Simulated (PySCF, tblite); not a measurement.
# C₃H₆N₂Se, a cluster of ions as drawn: infrared bands, interaction energy, NMR shifts, spin-spin couplings, core binding energies and electronic excitations, part 2 of 4

tblite 0.8.0 and PySCF 2.14.0. Atoms count from 0, parts from 1. Earlier steps stand in the parts before.

## (5) Shielding tensors: PBE0/pcSseg-1

What the job is given:

```
{"job": {"kind": "nmr", "xc": "PBE0", "basis": "pcSseg-1"}, "charge": 0, "multiplicity": 1, "parts": [{"atoms": "0-6", "charge": -1, "multiplicity": 1}, {"atoms": "7-11", "charge": 1, "multiplicity": 1}]}
C      0.317549    -0.380603     0.741346
C     -0.525186     0.103861    -0.173570
Se    -2.357641    -0.472254    -0.312274
C     -0.147035     1.075097    -1.116975
N      0.112526     1.865178    -1.908609
H      1.338690    -0.041459     0.798062
H      0.001777    -1.126633     1.451551
N     -2.918780     1.573725    -2.764064
H     -2.680545     0.410970    -1.454350
H     -1.991833     1.932286    -2.969309
H     -3.315356     1.198438    -3.616938
H     -3.495853     2.345824    -2.453467
```

Level: GIAO PBE0/pcSseg-1 NMR shielding, non-relativistic, gas phase.

What it wrote:

```text
coarse grid: 47944 points
cycle   1  E = -2628.0457025166  dE = -3.988e-01  |g| = 7.975e-01  |ddm| = 3.360e+00
cycle   2  E = -2627.9263284782  dE =  1.194e-01  |g| = 9.614e-01  |ddm| = 1.047e+00
cycle   3  E = -2628.0666654551  dE = -1.403e-01  |g| = 4.301e-01  |ddm| = 9.525e-01
cycle   4  E = -2628.1050043766  dE = -3.834e-02  |g| = 9.381e-02  |ddm| = 3.244e-01
cycle   5  E = -2628.1066215050  dE = -1.617e-03  |g| = 2.424e-02  |ddm| = 9.472e-02
cycle   6  E = -2628.1067651282  dE = -1.436e-04  |g| = 7.691e-03  |ddm| = 2.900e-02
cycle   7  E = -2628.1067793736  dE = -1.425e-05  |g| = 1.920e-03  |ddm| = 7.588e-03
cycle   8  E = -2628.1067802455  dE = -8.718e-07  |g| = 3.041e-04  |ddm| = 1.888e-03
final grid: 100920 points
cycle   9  E = -2628.1067707029  dE =  2.182e-09  |g| = 4.302e-04  |ddm| = 1.336e-03
cycle  10  E = -2628.1067705675  dE =  1.354e-07  |g| = 8.913e-04  |ddm| = 9.803e-04
cycle  11  E = -2628.1067707431  dE = -1.756e-07  |g| = 1.144e-04  |ddm| = 6.574e-04
cycle  12  E = -2628.1067707461  dE = -2.980e-09  |g| = 2.888e-05  |ddm| = 1.157e-04
cycle  13  E = -2628.1067707463  dE = -1.864e-10  |g| = 3.456e-06  |ddm| = 2.235e-05
converged SCF energy = -2628.1067707463

GIAO shielding tensors (ppm)
atom      isotropic    diamagn.    paramagn.     s11        s22        s33       span
  0 C       49.290     252.252    -202.962    -76.656     65.315    159.211    235.867
  1 C       59.033     257.295    -198.263    -49.560     71.758    154.900    204.460
  2 Se    1546.591    2998.028   -1451.436    824.287   1506.028   2309.459   1485.172
  3 C       62.276     262.075    -199.800    -64.642    -44.564    296.033    360.675
  4 N      -43.901     341.702    -385.603   -171.145   -164.425    203.867    375.012
  5 H       25.302      30.596      -5.295     20.206     24.554     31.146     10.941
  6 H       25.521      30.203      -4.682     21.512     23.878     31.174      9.662
  7 N      238.623     314.999     -76.376    225.778    239.847    250.245     24.467
  8 H       17.600      24.573      -6.973      2.806      7.911     42.081     39.275
  9 H       28.625      29.927      -1.302     20.719     26.358     38.798     18.079
 10 H       30.799      27.513       3.285     25.161     26.169     41.066     15.905
 11 H       30.867      28.168       2.699     25.246     26.805     40.548     15.301

== part 1 alone, relaxed ==
coarse grid: 32936 points
cycle   1  E = -2571.0242869199  dE = -4.276e-01  |g| = 7.215e-01  |ddm| = 2.905e+00
cycle   2  E = -2570.9699556569  dE =  5.433e-02  |g| = 7.252e-01  |ddm| = 1.371e+00
cycle   3  E = -2571.0377846466  dE = -6.783e-02  |g| = 4.701e-01  |ddm| = 9.957e-01
cycle   4  E = -2571.0854370430  dE = -4.765e-02  |g| = 3.841e-02  |ddm| = 3.749e-01
cycle   5  E = -2571.0857791917  dE = -3.421e-04  |g| = 1.807e-02  |ddm| = 6.768e-02
cycle   6  E = -2571.0858418595  dE = -6.267e-05  |g| = 2.896e-03  |ddm| = 1.991e-02
cycle   7  E = -2571.0858429876  dE = -1.128e-06  |g| = 2.086e-03  |ddm| = 5.153e-03
final grid: 68440 points
cycle   8  E = -2571.0858458108  dE =  2.653e-06  |g| = 3.793e-03  |ddm| = 5.530e-03
cycle   9  E = -2571.0858361608  dE =  9.650e-06  |g| = 7.105e-03  |ddm| = 1.045e-02
cycle  10  E = -2571.0858495526  dE = -1.339e-05  |g| = 4.187e-04  |ddm| = 6.915e-03
cycle  11  E = -2571.0858495886  dE = -3.603e-08  |g| = 8.301e-05  |ddm| = 3.241e-04
cycle  12  E = -2571.0858495902  dE = -1.540e-09  |g| = 1.156e-05  |ddm| = 7.728e-05
cycle  13  E = -2571.0858495902  dE = -2.547e-11  |g| = 2.571e-06  |ddm| = 1.760e-05
converged SCF energy = -2571.0858495902

GIAO shielding tensors (ppm)
atom      isotropic    diamagn.    paramagn.     s11        s22        s33       span
  0 C       68.647     251.758    -183.112    -50.719    119.090    137.570    188.289
  1 C       33.138     254.994    -221.856   -102.924     41.743    160.594    263.518
  2 Se    1321.060    2998.416   -1677.356    622.203   1293.448   2047.530   1425.327
  3 C       60.392     259.573    -199.182    -73.225    -41.289    295.688    368.913
  4 N      -19.900     343.331    -363.231   -138.032   -112.452    190.784    328.816
  5 H       26.353      31.383      -5.030     20.821     25.065     33.173     12.352
  6 H       25.874      30.938      -5.063     23.495     24.429     29.699      6.205

== part 2 alone, relaxed ==
coarse grid: 3544 points
cycle   1  E = -56.8149425413  dE =  2.295e-01  |g| = 1.177e-01  |ddm| = 1.537e+00
cycle   2  E = -56.8200535638  dE = -5.111e-03  |g| = 4.610e-02  |ddm| = 1.921e-01
cycle   3  E = -56.8201840236  dE = -1.305e-04  |g| = 3.998e-02  |ddm| = 3.847e-02
cycle   4  E = -56.8204860130  dE = -3.020e-04  |g| = 5.964e-04  |ddm| = 1.744e-02
cycle   5  E = -56.8204860880  dE = -7.500e-08  |g| = 2.935e-05  |ddm| = 4.545e-04
final grid: 32480 points
cycle   6  E = -56.8201190802  dE = -8.023e-06  |g| = 6.602e-03  |ddm| = 8.535e-03
cycle   7  E = -56.8201156981  dE =  3.382e-06  |g| = 7.915e-03  |ddm| = 6.407e-03
cycle   8  E = -56.8201276518  dE = -1.195e-05  |g| = 6.124e-05  |ddm| = 3.471e-03
cycle   9  E = -56.8201276525  dE = -6.898e-10  |g| = 2.139e-06  |ddm| = 3.087e-05
converged SCF energy = -56.8201276525

GIAO shielding tensors (ppm)
atom      isotropic    diamagn.    paramagn.     s11        s22        s33       span
  0 N      230.092     313.351     -83.258    230.089    230.090    230.098      0.008
  1 H       26.123      26.085       0.039     20.815     20.816     36.739     15.923
  2 H       26.124      26.086       0.038     20.816     20.817     36.740     15.924
  3 H       26.124      26.086       0.038     20.816     20.816     36.740     15.924
  4 H       26.122      26.083       0.039     20.814     20.814     36.737     15.923
```

Wall time 34 s (1 thread of Arm Neoverse V1, shared host); peak memory 0.69 GiB.

The references, computed at this level on geometries of the same kind, shield at (ppm): $^{1}$H TMS 31.72, $^{13}$C TMS 186.9, $^{15}$N NH3 267.7, $^{77}$Se Me2Se 1758. Their shielding less the atom's gives the shift. The references are single molecules in the gas phase, so shifts against H2O, NH3, PH3, H3PO4 or CFCl3 are not on the usual liquid scales and can be off by tens of ppm. Each atom is listed at this fixed geometry, with no averaging over motion; a spectrum would average atoms that exchange fast.

```csv
atoms,σ (ppm),δ (ppm)
C0,49.3,137.6
C1,59.0,127.9
C3,62.3,124.6
H8,17.60,14.12
H5,25.30,6.42
H6,25.52,6.20
H9,28.63,3.09
H10,30.80,0.92
H11,30.87,0.85
Se2,1547,212
N4,-43.9,311.6
N7,238.6,29.1
```

Charges from the same density, by scheme (e):

```csv
atoms,Mulliken,IAO,Hirshfeld,ESP fit
C0,-0.01,-0.29,-0.08,-0.22
C1,-0.38,-0.16,-0.02,-0.40
Se2,-0.11,-0.01,-0.04,-0.15
C3,0.21,0.16,0.08,0.63
N4,-0.30,-0.27,-0.21,-0.53
N7,-0.48,-0.68,-0.22,-0.57
```

Mayer bond orders: C0–C1 1.83, C1–Se2 1.04, C1–C3 1.01, C3–N4 2.94.

## (6) Spin-spin couplings: B3LYP/pcSseg-1+pcJ-1

The job, as its differences from that of step 5:

```diff
@@ -1,2 +1,2 @@
-{"job": {"kind": "nmr", "xc": "PBE0", "basis": "pcSseg-1"}, "charge": 0, "multiplicity": 1, "parts": [{"atoms": "0-6", "charge": -1, "multiplicity": 1}, {"atoms": "7-11", "charge": 1, "multiplicity": 1}]}
+{"job": {"kind": "j", "xc": "B3LYP", "basis": "pcJ-1"}, "charge": 0, "multiplicity": 1, "parts": [{"atoms": "0-6", "charge": -1, "multiplicity": 1}, {"atoms": "7-11", "charge": 1, "multiplicity": 1}]}
 C      0.317549    -0.380603     0.741346
```

Method: B3LYP/pcJ-1 Se:pcSseg-1 indirect spin-spin coupling, non-relativistic, gas phase.

What it wrote:

```text
coarse grid: 47944 points
cycle   1  E = -2628.6749022987  dE = -4.311e-01  |g| = 8.664e-01  |ddm| = 3.171e+00
cycle   2  E = -2628.5108201841  dE =  1.641e-01  |g| = 1.109e+00  |ddm| = 1.162e+00
cycle   3  E = -2628.6956094693  dE = -1.848e-01  |g| = 4.962e-01  |ddm| = 1.049e+00
cycle   4  E = -2628.7448183151  dE = -4.921e-02  |g| = 1.265e-01  |ddm| = 3.585e-01
cycle   5  E = -2628.7478457181  dE = -3.027e-03  |g| = 3.226e-02  |ddm| = 1.249e-01
cycle   6  E = -2628.7480914945  dE = -2.458e-04  |g| = 1.131e-02  |ddm| = 3.804e-02
cycle   7  E = -2628.7481231549  dE = -3.166e-05  |g| = 2.364e-03  |ddm| = 1.032e-02
cycle   8  E = -2628.7481244590  dE = -1.304e-06  |g| = 3.483e-04  |ddm| = 2.170e-03
final grid: 100920 points
cycle   9  E = -2628.7480999499  dE =  8.101e-09  |g| = 5.187e-04  |ddm| = 1.442e-03
cycle  10  E = -2628.7480997316  dE =  2.183e-07  |g| = 1.129e-03  |ddm| = 1.250e-03
cycle  11  E = -2628.7481000103  dE = -2.787e-07  |g| = 1.718e-04  |ddm| = 8.142e-04
cycle  12  E = -2628.7481000177  dE = -7.412e-09  |g| = 3.810e-05  |ddm| = 1.732e-04
cycle  13  E = -2628.7481000180  dE = -2.833e-10  |g| = 5.884e-06  |ddm| = 2.930e-05
converged SCF energy = -2628.7481000180

Indirect spin-spin couplings (Hz)
  i      j    bonds     total        FC       PSO       DSO        SD
  0 C    1 C    1     90.939    95.177    -9.168     0.278     4.652
  0 C    3 C    2      0.515     0.921     0.192     0.016    -0.614
  0 C    4 N    3     -2.008    -1.007     0.220     0.037    -1.258
  0 C    5 H    1    173.261   171.837     0.256     0.686     0.482
  0 C    6 H    1    173.911   172.436     0.259     0.737     0.479
  0 C    7 N   99     -1.283    -1.301    -0.007     0.022     0.002
  0 C    8 H    3      7.270     7.819     0.130    -0.651    -0.028
  1 C    3 C    1     94.194    95.548    -2.552     0.375     0.823
  1 C    4 N    2      4.268     3.065     0.397     0.046     0.759
  1 C    5 H    2     -0.091     1.397    -1.204    -0.222    -0.062
  1 C    6 H    2     -2.797    -1.403    -1.266    -0.142     0.014
  1 C    7 N   99      0.483     0.473     0.013    -0.003     0.001
  1 C    8 H    2     -1.433    -1.117    -0.291     0.008    -0.031
  1 C    9 H   99      0.274     0.216    -0.093     0.116     0.036
  3 C    4 N    1    -23.043   -16.795     0.139    -0.024    -6.363
  3 C    5 H    3      9.185     9.069    -0.017     0.197    -0.064
  3 C    6 H    3     16.096    15.859     0.481    -0.382     0.137
  3 C    7 N   99     -0.463    -0.395    -0.010    -0.021    -0.038
  3 C    8 H    3      4.727     4.411    -0.312     0.680    -0.053
  4 N    5 H    4      0.431     0.321     0.021     0.068     0.021
  4 N    7 N   99      1.196     1.229    -0.037     0.006    -0.002
  4 N    9 H   99      0.814     0.800     0.194    -0.290     0.110
  4 N   10 H   99     -0.196    -0.221    -0.049     0.065     0.008
  5 H    6 H    2     -1.544    -2.125     3.854    -3.272         -
  5 H    7 N   99     -0.236    -0.260    -0.051     0.074     0.001
  5 H    8 H    4      1.629     2.291     1.147    -1.809         -
  5 H   10 H   99     -0.223    -0.045     0.759    -0.937         -
  5 H   11 H   99     -0.207    -0.041     0.675    -0.841         -
  6 H    8 H    4     -1.178     0.735     1.172    -3.085         -
  6 H    9 H   99     -0.285    -0.008     0.666    -0.943         -
  7 N    8 H   99     10.815    11.058     0.486    -0.521    -0.207
  7 N    9 H    1    -70.736   -67.922    -2.417    -0.192    -0.206
  7 N   10 H    1    -67.508   -64.154    -2.965    -0.164    -0.225
  7 N   11 H    1    -67.705   -64.367    -2.944    -0.169    -0.225
  8 H    9 H   99      2.311     0.586    -0.061     1.786         -
  8 H   10 H   99      1.919     0.391     0.745     0.783         -
  8 H   11 H   99      2.193     0.606     0.422     1.165         -
  9 H   10 H    2    -10.398   -10.991     5.275    -4.682         -
  9 H   11 H    2    -10.699   -11.307     5.197    -4.589         -

== part 1 alone, relaxed ==
coarse grid: 32936 points
cycle   1  E = -2571.5738812991  dE = -4.543e-01  |g| = 7.726e-01  |ddm| = 2.829e+00
cycle   2  E = -2571.5015728998  dE =  7.231e-02  |g| = 8.140e-01  |ddm| = 1.425e+00
cycle   3  E = -2571.5800479051  dE = -7.848e-02  |g| = 5.433e-01  |ddm| = 1.033e+00
cycle   4  E = -2571.6418249253  dE = -6.178e-02  |g| = 5.409e-02  |ddm| = 4.074e-01
cycle   5  E = -2571.6424228764  dE = -5.980e-04  |g| = 2.555e-02  |ddm| = 7.713e-02
cycle   6  E = -2571.6425563374  dE = -1.335e-04  |g| = 8.050e-03  |ddm| = 3.175e-02
cycle   7  E = -2571.6425769492  dE = -2.061e-05  |g| = 2.269e-03  |ddm| = 1.346e-02
cycle   8  E = -2571.6425780016  dE = -1.052e-06  |g| = 2.526e-04  |ddm| = 2.402e-03
final grid: 68440 points
cycle   9  E = -2571.6425585643  dE =  8.630e-09  |g| = 3.761e-04  |ddm| = 1.064e-03
cycle  10  E = -2571.6425584643  dE =  1.000e-07  |g| = 7.804e-04  |ddm| = 7.854e-04
cycle  11  E = -2571.6425585919  dE = -1.277e-07  |g| = 1.248e-04  |ddm| = 5.638e-04
cycle  12  E = -2571.6425585955  dE = -3.572e-09  |g| = 2.192e-05  |ddm| = 1.228e-04
cycle  13  E = -2571.6425585956  dE = -1.291e-10  |g| = 4.204e-06  |ddm| = 2.628e-05
converged SCF energy = -2571.6425585956

Indirect spin-spin couplings (Hz)
  i      j    bonds     total        FC       PSO       DSO        SD
  0 C    1 C    1     88.323    92.980    -8.566     0.286     3.624
  0 C    3 C    2      6.171     6.431     0.201     0.018    -0.479
  0 C    4 N    3     -1.507    -0.677     0.073     0.037    -0.939
  0 C    5 H    1    153.744   151.499     1.069     0.746     0.431
  0 C    6 H    1    174.116   172.199     0.679     0.788     0.451
  1 C    3 C    1     86.981    88.444    -2.511     0.372     0.676
  1 C    4 N    2      3.492     2.581     0.389     0.048     0.474
  1 C    5 H    2     -1.555    -0.143    -1.194    -0.208    -0.011
  1 C    6 H    2     -0.729     0.653    -1.299    -0.119     0.036
  3 C    4 N    1    -23.503   -17.985     0.470    -0.019    -5.968
  3 C    5 H    3      7.826     7.690    -0.019     0.204    -0.049
  3 C    6 H    3     15.259    15.018     0.521    -0.397     0.117
  4 N    5 H    4      0.277     0.187     0.022     0.064     0.005
  5 H    6 H    2      3.379     2.396     3.958    -3.220     0.244

== part 2 alone, relaxed ==
coarse grid: 3544 points
cycle   1  E = -56.8999681115  dE =  2.184e-01  |g| = 1.177e-01  |ddm| = 1.237e+00
cycle   2  E = -56.9041435906  dE = -4.175e-03  |g| = 1.453e-02  |ddm| = 1.587e-01
cycle   3  E = -56.9041488043  dE = -5.214e-06  |g| = 1.009e-02  |ddm| = 7.808e-03
cycle   4  E = -56.9041655144  dE = -1.671e-05  |g| = 3.009e-03  |ddm| = 5.234e-03
cycle   5  E = -56.9041672530  dE = -1.739e-06  |g| = 9.521e-05  |ddm| = 1.296e-03
final grid: 32480 points
cycle   6  E = -56.9060383117  dE = -1.656e-05  |g| = 5.881e-03  |ddm| = 7.254e-03
cycle   7  E = -56.9060339055  dE =  4.406e-06  |g| = 7.767e-03  |ddm| = 5.582e-03
cycle   8  E = -56.9060450627  dE = -1.116e-05  |g| = 1.111e-04  |ddm| = 3.063e-03
cycle   9  E = -56.9060450650  dE = -2.263e-09  |g| = 3.388e-06  |ddm| = 4.548e-05
cycle  10  E = -56.9060450650  dE = -2.245e-12  |g| = 9.293e-07  |ddm| = 2.788e-06
converged SCF energy = -56.9060450650

Indirect spin-spin couplings (Hz)
  i      j    bonds     total        FC       PSO       DSO        SD
  0 N    1 H    1    -81.206   -79.476    -1.675    -0.056     0.001
  0 N    2 H    1    -81.198   -79.468    -1.675    -0.056     0.001
  0 N    3 H    1    -81.196   -79.465    -1.675    -0.056     0.001
  0 N    4 H    1    -81.183   -79.453    -1.675    -0.056     0.002
  1 H    2 H    2    -13.306   -13.514     5.233    -5.489     0.463
  1 H    3 H    2    -13.303   -13.511     5.234    -5.489     0.463
  1 H    4 H    2    -13.310   -13.518     5.232    -5.487     0.464
  2 H    3 H    2    -13.310   -13.519     5.233    -5.488     0.464
  2 H    4 H    2    -13.312   -13.520     5.232    -5.487     0.464
```

It took 1.8 min on 1 thread of Arm Neoverse V1, shared host; peak memory 0.99 GiB.

A choice of the couplings up to four bonds, sorted by the number of bonds; isotopes 13C, 1H, 15N:

```csv
pair,bonds,J (Hz),Fermi contact (Hz),dihedral (°)
C0–H6,1,173.9,172.4,–
C0–H5,1,173.3,171.8,–
C1–C3,1,94.2,95.5,–
C0–C1,1,90.9,95.2,–
N7–H9,1,-70.7,-67.9,–
N7–H11,1,-67.7,-64.4,–
N7–H10,1,-67.5,-64.2,–
C3–N4,1,-23.0,-16.8,–
H9–H11,2,-10.7,-11.3,–
H9–H10,2,-10.4,-11.0,–
C1–N4,2,4.3,3.1,–
C1–H6,2,-2.8,-1.4,–
H5–H6,2,-1.5,-2.1,–
C1–H8,2,-1.4,-1.1,–
C3–H6,3,16.1,15.9,-180
C3–H5,3,9.2,9.1,0
C0–H8,3,7.3,7.8,180
C3–H8,3,4.7,4.4,0
C0–N4,3,-2.0,-1.0,–
H5–H8,4,1.6,2.3,–
H6–H8,4,-1.2,0.7,–
```

The spin-dipole term was solved for some atoms only; pairs without it lack that part.

The response was solved for the nuclei of C, H, N alone, so couplings that need other nuclei can be missing.

Quadrupole couplings from the field gradients of the same density:

```csv
atom,isotope,eQq/h (MHz),η
N4,14N,-4.364,0.01
N7,14N,-4.110,0.10
```

[end of part 2 of 4]
